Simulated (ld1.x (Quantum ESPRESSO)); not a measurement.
**A PAW potential for Tb, from input to tests**

Aim: build the potential from the settings below, then test how well it stands in for the atom: other configurations, scattering, ghost states and the plane-wave cutoff that it needs.

Method: ld1.x (Quantum ESPRESSO) 7.5, PBEsol, scalar-relativistic.

## (1) Starting point

The settings as typed:

```json
{
 "element": "terbium (Tb, Z = 65)",
 "type": "PAW",
 "frozen core": "[Kr] 4d10",
 "valence charge": "19",
 "reference configuration": "4f9 5s2 5p6 5d0 6s2 6p0",
 "partial waves": "5s (bound): rcut 1.80, rcutus 2.35 bohr; 6s (bound): rcut 1.80, rcutus 2.35 bohr; 5p (bound): rcut 2.10, rcutus 2.70 bohr; 6p (bound, empty): rcut 2.10, rcutus 2.70 bohr; 5d (bound, empty): rcut 2.85, rcutus 3.95 bohr; 5d channel at 4.2 Ry: rcut 2.85, rcutus 3.95 bohr; 4f (bound): rcut 1.30, rcutus 1.55 bohr; 4f channel at 1.2 Ry: rcut 1.30, rcutus 1.55 bohr",
 "local potential": "all-electron potential smoothed inside 3.45 bohr (lloc = -1)",
 "core correction": "Bessel-smoothed model core, default radius (core density twice the valence density)",
 "augmentation charge": "GAUSS, radius 1.00 bohr"
}
```

The nodes and maxima of the atom's own shells, from an earlier all-electron run, set the scale for the radii.

All-electron outer shells of the reference configuration (PBEsol, scalar-relativistic, ld1.x):

```json
{"shell": "4p", "level (eV)": "-280.06", "outermost node (bohr)": "0.28", "outermost maximum (bohr)": "0.53"}
{"shell": "4d", "level (eV)": "-146.80", "outermost node (bohr)": "0.26", "outermost maximum (bohr)": "0.55"}
{"shell": "5s", "level (eV)": "-47.52", "outermost node (bohr)": "0.64", "outermost maximum (bohr)": "1.18"}
{"shell": "5p", "level (eV)": "-24.85", "outermost node (bohr)": "0.69", "outermost maximum (bohr)": "1.35"}
{"shell": "6s", "level (eV)": "-3.72", "outermost node (bohr)": "1.60", "outermost maximum (bohr)": "3.49"}
{"shell": "4f", "level (eV)": "-3.07", "outermost node (bohr)": "–", "outermost maximum (bohr)": "0.56"}
{"shell": "5d", "level (eV)": "-1.32", "outermost node (bohr)": "0.78", "outermost maximum (bohr)": "2.12"}
{"shell": "6p", "level (eV)": "-1.15", "outermost node (bohr)": "1.96", "outermost maximum (bohr)": "4.83"}
```

## (2) The generation run

Contents of Tb.in:

```
 &input
   title='Tb', zed=65., rel=1, dft='PBESOL', iswitch=3,
   config='[Xe] 4f9 5d0 6s2 6p0',
   nld=4, rlderiv=4.30, eminld=-5.0, emaxld=5.0, deld=0.02
 /
 &inputp
   pseudotype=3, lpaw=.true., tm=.true., lloc=-1, rcloc=3.45,
   nlcc=.true., new_core_ps=.true.,
   which_augfun='GAUSS', rmatch_augfun=1.00,
   file_pseudopw='Tb.UPF', file_wfcaegen='ae.wfc', file_wfcncgen='nc.wfc', file_beta='beta', file_chi='chi', file_wfcusgen='us.wfc'
 /
8
5S  1  0   2.00   0.00  1.80  2.35  0.0
6S  2  0   2.00   0.00  1.80  2.35  0.0
5P  2  1   6.00   0.00  2.10  2.70  0.0
6P  3  1   0.00   0.00  2.10  2.70  0.0
5D  3  2   0.00   0.00  2.85  3.95  0.0
5D  3  2   0.00   4.20  2.85  3.95  0.0
4F  4  3   9.00   0.00  1.30  1.55  0.0
4F  4  3   0.00   1.20  1.30  1.55  0.0
 &test
   configts(1)='4f9 5s2 5p6 5d0 6s2 6p0'
 /
```

Command:

```
$ ld1.x < Tb.in > Tb.out
```

What the program wrote to Tb.out (without the banner and most projector matrices):

```text
     Program LD1 v.7.5
     --------------------------- All-electron run ----------------------------

     Tb
     scalar relativistic calculation

     atomic number is 65.00
     dft =PBESOL   lsd =0 sic =0 latt =0  beta=0.20 tr2=1.0E-14
     Exchange-correlation= PBESOL
                           (   1   4  10   8   0   0   0)
     mesh =1263 r(mesh) =  99.54529 a.u. xmin = -7.00 dx = 0.01250
     1 Ry =  13.60569312 eV, c = 137.03599908

     n l     nl                  e(Ry)          e(Ha)          e(eV)
     1 0     1S 1( 2.00)     -3810.2350     -1905.1175    -51840.8878
     2 0     2S 1( 2.00)      -631.6364      -315.8182     -8593.8515
     2 1     2P 1( 6.00)      -561.3078      -280.6539     -7636.9822
     3 0     3S 1( 2.00)      -140.0765       -70.0382     -1905.8378
     3 1     3P 1( 6.00)      -118.3920       -59.1960     -1610.8054
     4 0     4S 1( 2.00)       -27.7230       -13.8615      -377.1910
     4 1     4P 1( 6.00)       -20.5838       -10.2919      -280.0573
     3 2     3D 1(10.00)       -90.1344       -45.0672     -1226.3415
     5 0     5S 1( 2.00)        -3.4927        -1.7464       -47.5212
     5 1     5P 1( 6.00)        -1.8267        -0.9134       -24.8539
     4 2     4D 1(10.00)       -10.7896        -5.3948      -146.8005
     4 3     4F 1( 9.00)        -0.2258        -0.1129        -3.0716
     5 2     5D 1( 0.00)        -0.0969        -0.0484        -1.3183
     6 0     6S 1( 2.00)        -0.2736        -0.1368        -3.7225
     6 1     6P 1( 0.00)        -0.0848        -0.0424        -1.1538

     final scf error:  7.7E-15 reached in  30 iterations

     Etot =  -23410.029872 Ry,  -11705.014936 Ha, -318509.682433 eV

     Ekin =   25196.564765 Ry,   12598.282382 Ha,  342816.727942 eV
     Encl =  -57221.323930 Ry,  -28610.661965 Ha, -778535.773482 eV
     Eh   =    9118.586760 Ry,    4559.293380 Ha,  124064.693169 eV
     Exc  =    -503.857466 Ry,    -251.928733 Ha,   -6855.330061 eV

     normalization and overlap integrals

     s(1S/1S) =  1.000000  <r> =   0.0215  <r2> =    0.0006  r(max) =   0.0136
     s(2S/2S) =  1.000000  <r> =   0.0915  <r2> =    0.0099  r(max) =   0.0772
     s(2P/2P) =  1.000000  <r> =   0.0809  <r2> =    0.0080  r(max) =   0.0632
     s(3S/3S) =  1.000000  <r> =   0.2395  <r2> =    0.0655  r(max) =   0.2205
     s(3P/3P) =  1.000000  <r> =   0.2382  <r2> =    0.0657  r(max) =   0.2150
     s(4S/4S) =  1.000000  <r> =   0.5416  <r2> =    0.3311  r(max) =   0.5031
     s(4P/4P) =  1.000000  <r> =   0.5738  <r2> =    0.3746  r(max) =   0.5289
     s(3D/3D) =  1.000000  <r> =   0.2166  <r2> =    0.0551  r(max) =   0.1761
     s(5S/5S) =  1.000000  <r> =   1.3263  <r2> =    1.9821  r(max) =   1.1772
     s(5P/5P) =  1.000000  <r> =   1.5733  <r2> =    2.8235  r(max) =   1.3507
     s(4D/4D) =  1.000000  <r> =   0.6239  <r2> =    0.4521  r(max) =   0.5491
     s(4F/4F) =  1.000000  <r> =   0.9100  <r2> =    1.1640  r(max) =   0.5561
     s(5D/5D) =  1.000000  <r> =   3.4268  <r2> =   15.0841  r(max) =   2.1183
     s(6S/6S) =  1.000000  <r> =   4.1444  <r2> =   19.5540  r(max) =   3.4925
     s(6P/6P) =  1.000000  <r> =   5.9048  <r2> =   40.3329  r(max) =   4.8337

     ------------------------ End of All-electron run ------------------------

     --------------------- Generating PAW atomic setup --------------------

      Generating local potential from pseudized AE potential:
      Matching radius rcloc =   3.4500

      Local pseudo, rcloc= 3.492 Estimated cut-off energy=     1.95 Ry

      Computing core charge for nlcc:

       r > 0.79 : true rho core
      Core charge pseudized with two Bessel functions
      Integrated core pseudo-charge :  26.66
      Wfc-us  5S rcutus= 2.341  Estimated cut-off energy=    10.29 Ry
      Wfc-us  6S rcutus= 2.341  Estimated cut-off energy=    20.92 Ry
      Wfc-us  5P rcutus= 2.720  Estimated cut-off energy=    11.68 Ry
      Wfc-us  6P rcutus= 2.720  Estimated cut-off energy=    21.85 Ry
      Wfc-us  5D rcutus= 3.958  Estimated cut-off energy=     7.32 Ry
      Wfc-us  5D rcutus= 3.958  Estimated cut-off energy=    13.85 Ry
      Wfc-us  4F rcutus= 1.569  Estimated cut-off energy=    64.75 Ry
      Wfc-us  4F rcutus= 1.569  Estimated cut-off energy=   108.72 Ry

     Required augmentation: GAUSS   radius:    1.000000
     Message from routine us2paw:
     GAUSS augmentation functions are ususally harder than BESSEL; use BESSEL instead unless you have discontinuity in local potential

     Estimated PAW energy = -720.627402 Ryd

     The PAW screened D coefficients
    -2.72298    -0.42547     0.00000     0.00000     0.00000     0.00000
     0.00000     0.00000
    -0.42547    -0.51568     0.00000     0.00000     0.00000     0.00000
     0.00000     0.00000
     0.00000     0.00000    -2.05359    -0.48934     0.00000     0.00000
     0.00000     0.00000
     0.00000     0.00000    -0.48934    -0.55717     0.00000     0.00000
     0.00000     0.00000
     0.00000     0.00000     0.00000     0.00000    -0.21680     0.09598
     0.00000     0.00000
     0.00000     0.00000     0.00000     0.00000     0.09598     0.52666
     0.00000     0.00000
     0.00000     0.00000     0.00000     0.00000     0.00000     0.00000
    -3.28875    -3.05233
     0.00000     0.00000     0.00000     0.00000     0.00000     0.00000
    -3.05233    -7.73441

     The PAW descreened D coefficients (US)
    -3.62766    -3.04889     0.00000     0.00000     0.00000     0.00000
     0.00000     0.00000
    -3.04889    -2.22018     0.00000     0.00000     0.00000     0.00000
     0.00000     0.00000
     0.00000     0.00000     2.66404    -2.57756     0.00000     0.00000
     0.00000     0.00000
     0.00000     0.00000    -2.57756    -2.50130     0.00000     0.00000
     0.00000     0.00000
     0.00000     0.00000     0.00000     0.00000     4.82522     1.05145
     0.00000     0.00000
     0.00000     0.00000     0.00000     0.00000     1.05145     2.11788
     0.00000     0.00000
     0.00000     0.00000     0.00000     0.00000     0.00000     0.00000
     2.50140    -1.13257
     0.00000     0.00000     0.00000     0.00000     0.00000     0.00000
    -1.13257    -8.04391

     ------------------- End of pseudopotential generation -------------------

     [... the all-electron block is printed once more ...]


     Computing logarithmic derivative in   4.29256
     Computing logarithmic derivative in   4.29256
     Computing the partial wave expansion
     R is outside the sphere for l=    0 j= 0.00
     R is outside the sphere for l=    0 j= 0.00
     R is outside the sphere for l=    1 j= 0.00
     R is outside the sphere for l=    1 j= 0.00
     R is outside the sphere for l=    2 j= 0.00
     R is outside the sphere for l=    2 j= 0.00
     R is outside the sphere for l=    3 j= 0.00
     R is outside the sphere for l=    3 j= 0.00

     ---------------------- Testing the pseudopotential ----------------------

     Tb
     scalar relativistic calculation

     atomic number is 65.00   valence charge is 19.00
     dft = SLA  PW   PSX  PSC   lsd =0 sic =0 latt =0  beta=0.20 tr2=1.0E-14
     mesh =1263 r(mesh) =  99.54529 xmin = -7.00 dx = 0.01250

     n l     nl             e AE (Ry)        e PS (Ry)    De AE-PS (Ry)
     4 3     4F   1( 9.00)       -0.22576       -0.22495       -0.00080
     1 0     5S   1( 2.00)       -3.49275       -3.49251       -0.00023
     2 1     5P   1( 6.00)       -1.82673       -1.82625       -0.00048
     3 2     5D   1( 0.00)       -0.09690       -0.09661       -0.00029
     2 0     6S   1( 2.00)       -0.27360       -0.27367        0.00008
     3 1     6P   1( 0.00)       -0.08480       -0.08490        0.00010

     eps = 1.9E-15  iter = 20

     Etot =  -23410.029872 Ry,  -11705.014936 Ha, -318509.682433 eV
     Etotps =  -720.627417 Ry,    -360.313709 Ha,   -9804.635498 eV

     Ekin =     493.487265 Ry,     246.743633 Ha,    6714.236292 eV
     Encl =    -954.801454 Ry,    -477.400727 Ha,  -12990.735576 eV
     Ehrt =     244.546403 Ry,     122.273201 Ha,    3327.223309 eV
     Ecxc =    -503.859631 Ry,    -251.929816 Ha,   -6855.359522 eV
     (Ecc =    -100.457825 Ry,     -50.228913 Ha,   -1366.798341 eV)

     ---------------------- End of pseudopotential test ----------------------
```

Wall time 2 s (1 thread of Neoverse-V1, shared host). This counts the later configuration tests of the new file too.

All-electron and pseudo partial waves u(r) = r·R(r), from the program's wave files:

```tsv
r (bohr)	6p AE	6p PS	4f AE	4f PS
0.198	-0.0618	-0.0368	0.3907	0.0038
0.395	0.0925	-0.1344	0.9515	0.0505
0.593	0.0517	-0.2621	1.0608	0.1918
0.790	-0.0692	-0.3783	0.9514	0.3995
0.988	-0.1525	-0.4488	0.7962	0.5669
1.185	-0.1787	-0.4532	0.6531	0.6039
1.383	-0.1610	-0.3928	0.5328	0.5311
1.580	-0.1164	-0.2870	0.4359	0.4359
1.778	-0.0575	-0.1619	0.3580	0.3580
1.975	0.0063	-0.0439	0.2960	0.2960
2.173	0.0702	0.0536	0.2461	0.2461
2.370	0.1305	0.1277	0.2062	0.2062
2.568	0.1862	0.1862	0.1738	0.1738
2.765	0.2362	0.2362	0.1476	0.1476
2.963	0.2807	0.2807	0.1261	0.1261
3.160	0.3195	0.3195	0.1086	0.1086
3.358	0.3530	0.3530	0.0939	0.0939
3.555	0.3810	0.3810	0.0817	0.0817
3.753	0.4041	0.4041	0.0713	0.0713
3.950	0.4224	0.4224	0.0625	0.0625
4.148	0.4362	0.4362	0.0550	0.0550
4.345	0.4459	0.4459	0.0485	0.0485
4.542	0.4520	0.4520	0.0428	0.0428
4.740	0.4545	0.4545	0.0379	0.0379
4.938	0.4541	0.4541	0.0335	0.0335
5.135	0.4510	0.4510	0.0297	0.0297
```

## (3) Transferability test

Contents of Tb.test.in:

```
 &input
   title='Tb', zed=65., rel=1, dft='PBESOL', iswitch=2,
   config='[Xe] 4f9 5d0 6s2 6p0'
 /
 &test
   file_pseudo='Tb.UPF', nconf=8,
   configts(1)='4f9 5s2 5p6 5d0 6s2 6p0',
   configts(2)='4f9 5s2 5p6 5d0 6s1 6p0',
   configts(3)='4f9 5s2 5p6 5d0 6s0 6p0',
   configts(4)='4f8 5s2 5p6 5d0 6s0 6p0',
   configts(5)='4f8 5s2 5p6 5d1 6s2 6p0',
   configts(6)='4f9 5s1 5p6 5d0 6s2 6p0',
   configts(7)='4f9 5s2 5p6 5d0 6s0 6p2',
   configts(8)='4f8 5s2 5p6 5d0 6s2 6p0'
 /
```

Command:

```
$ ld1.x < Tb.test.in > Tb.test.out
```

Tb.test.out, the pseudopotential blocks:

```text
     ---------------------- Testing the pseudopotential ----------------------

     Tb
     scalar relativistic calculation

     atomic number is 65.00   valence charge is 19.00
     dft =SLA  PW   PSX  PSC   lsd =0 sic =0 latt =0  beta=0.20 tr2=1.0E-14
     mesh =1263 r(mesh) =  99.54529 xmin = -7.00 dx = 0.01250

     n l     nl             e AE (Ry)        e PS (Ry)    De AE-PS (Ry)
     4 3     4F   1( 9.00)       -0.22576       -0.22495       -0.00080
     1 0     5S   1( 2.00)       -3.49275       -3.49251       -0.00023
     2 1     5P   1( 6.00)       -1.82673       -1.82625       -0.00048
     3 2     5D   1( 0.00)       -0.09690       -0.09661       -0.00029
     2 0     6S   1( 2.00)       -0.27360       -0.27367        0.00008
     3 1     6P   1( 0.00)       -0.08480       -0.08490        0.00010

     eps = 1.7E-15  iter = 20

     Etot =  -23410.029872 Ry,  -11705.014936 Ha, -318509.682433 eV
     Etotps =  -720.627418 Ry,    -360.313709 Ha,   -9804.635499 eV

     Ekin =     493.487265 Ry,     246.743632 Ha,    6714.236282 eV
     Encl =    -954.801453 Ry,    -477.400727 Ha,  -12990.735565 eV
     Ehrt =     244.546402 Ry,     122.273201 Ha,    3327.223306 eV
     Ecxc =    -503.859631 Ry,    -251.929816 Ha,   -6855.359522 eV
     (Ecc =    -100.457825 Ry,     -50.228913 Ha,   -1366.798341 eV)

     ---------------------- End of pseudopotential test ----------------------
```

7 tests gave no usable energy difference (4f9 5s2 5p6 5d0 6s1 6p0; 4f9 5s2 5p6 5d0 6s0 6p0; 4f8 5s2 5p6 5d0 6s0 6p0; 4f8 5s2 5p6 5d1 6s2 6p0; others); the test run stopped with "negative rho".

## (4) Logarithmic derivatives

Taken from the files of the generation run. The phase is arctan(r·u′/u) with u = r·R, unwrapped, with energies in Ry. A pole is an energy at which the radial function vanishes at the test radius. The pseudo phase is shifted by a multiple of π to meet the all-electron one at the reference energy. Levels narrower than the energy grid can be missing from the poles. The last column is the largest difference on the grid between −1 and +1 Ry.

| channel | radius (bohr) | reference (Ry) | poles AE | poles PS | window around the reference with phases within 0.05 rad (Ry) | largest difference near zero (rad) |
| --- | --- | --- | --- | --- | --- | --- |
| s | 4.29 | -0.27 | -3.49, 0.30, 3.43 | -3.49, 0.30, 3.43 | the whole range | 0.001 |
| p | 4.29 | -0.08 | -1.83, 0.95, 4.30 | -1.83, 0.95, 4.26 | the whole range | 0.002 |
| d | 4.29 | -0.10 | 0.10, 2.22 | 0.15, 3.13 | -0.2 to 0.1 | 1.438 |
| f | 4.29 | -0.23 | -0.23, 1.66, 4.26 | -0.23, 1.66, 4.53 | below 2.5 | 0.003 |

Phases (rad) along the scan:

```tsv
E (Ry)	d AE	d PS	s AE	s PS
-5.00	1.466	1.467	1.462	1.462
-4.48	1.460	1.461	1.455	1.455
-3.96	1.453	1.454	1.446	1.446
-3.44	1.444	1.446	-1.703	-1.703
-2.92	1.433	1.436	-1.719	-1.719
-2.40	1.418	1.423	-1.738	-1.738
-1.88	1.398	1.404	-1.767	-1.767
-1.36	1.365	1.376	-1.819	-1.819
-0.84	1.300	1.321	-1.962	-1.962
-0.32	0.998	1.046	-3.484	-3.485
0.20	-1.672	-1.604	-4.667	-4.667
0.72	-2.170	-1.785	-4.842	-4.842
1.24	-4.266	-1.982	-5.078	-5.075
1.76	-4.614	-2.873	-6.831	-6.807
2.28	-4.721	-4.333	-7.646	-7.644
2.80	-4.804	-4.613	-7.780	-7.779
3.32	-4.947	-4.779	-7.843	-7.843
3.84	-6.109	-5.663	-7.891	-7.892
4.36	-7.611	-7.606	-7.944	-7.948
4.88	-7.760	-7.740	-8.039	-8.058
```

## (5) Cutoff and ghost test in a Bessel basis

A separate test, outside the generator: the pseudo-atom's Hamiltonian at the reference potential is diagonalised in spherical Bessel functions j_l(qr) that vanish at 20 bohr, with q² up to the cutoff.

All-electron valence levels (Ry): 5s -3.4928, 6s -0.2736, 5p -1.8267, 6p -0.0848, 5d -0.0969, 4f -0.2258. The lowest levels of each channel (Ry) by cutoff; the last column sums, over occupied levels, occupation times the distance from the level at 400 Ry. A positive value at high cutoff is not a bound level.

```tsv
cutoff (Ry)	s #1	s #2	p #1	p #2	d #1	f #1	Σ f·Δε (mRy)
8	-3.4866	-0.2404	-1.8195	-0.0648	-0.0968	0.0957	3016.0
12	-3.4923	-0.2645	-1.8264	-0.0735	-0.0969	0.0957	2914.6
18	-3.4926	-0.2733	-1.8266	-0.0843	-0.0969	0.0956	2893.5
25	-3.4927	-0.2735	-1.8267	-0.0846	-0.0969	-0.0021	2013.6
35	-3.4927	-0.2736	-1.8267	-0.0847	-0.0969	-0.1783	427.7
50	-3.4928	-0.2736	-1.8267	-0.0847	-0.0969	-0.2224	30.4
60	-3.4928	-0.2736	-1.8267	-0.0847	-0.0969	-0.2249	8.1
80	-3.4928	-0.2736	-1.8267	-0.0847	-0.0969	-0.2255	2.9
100	-3.4928	-0.2736	-1.8267	-0.0847	-0.0969	-0.2257	0.9
120	-3.4928	-0.2736	-1.8267	-0.0847	-0.0969	-0.2257	0.5
400	-3.4928	-0.2736	-1.8267	-0.0847	-0.0969	-0.2258	0.0
```

The sum stays within 10 mRy from 60 Ry and within 1 mRy from 100 Ry. The sum leaves out empty levels, which can need more. Ghost test: no level below the all-electron spectrum of its channel (s, p, d, f tested).

## (6) What came out

```
                                                quantity                        value
               cutoffs for 10 and 1 mRy, occupied levels             60 Ry and 100 Ry
                                            bound ghosts                   none found
                       largest miss of a reference level                  11 meV (4f)
                                     configuration tests  no usable energy difference
largest phase difference near zero energy, channels read                    1.438 rad
         lowest eigenvalue of the overlap (Bessel basis)                    0.082 (p)
```

In words: The test run broke off, so later configurations gave nothing; no test gave an energy difference. The potential is of middling hardness: the looser tolerance needs 60 Ry. The slowest occupied level is 4f: taken alone it needs 60 Ry to come within 1 mRy, against 18 Ry for 6s. No bound ghost shows below the valence levels. Near zero energy the largest phase difference among the channels read is 1.44 rad, in the d channel. These are tests on the free atom; a crystal test is still owed.
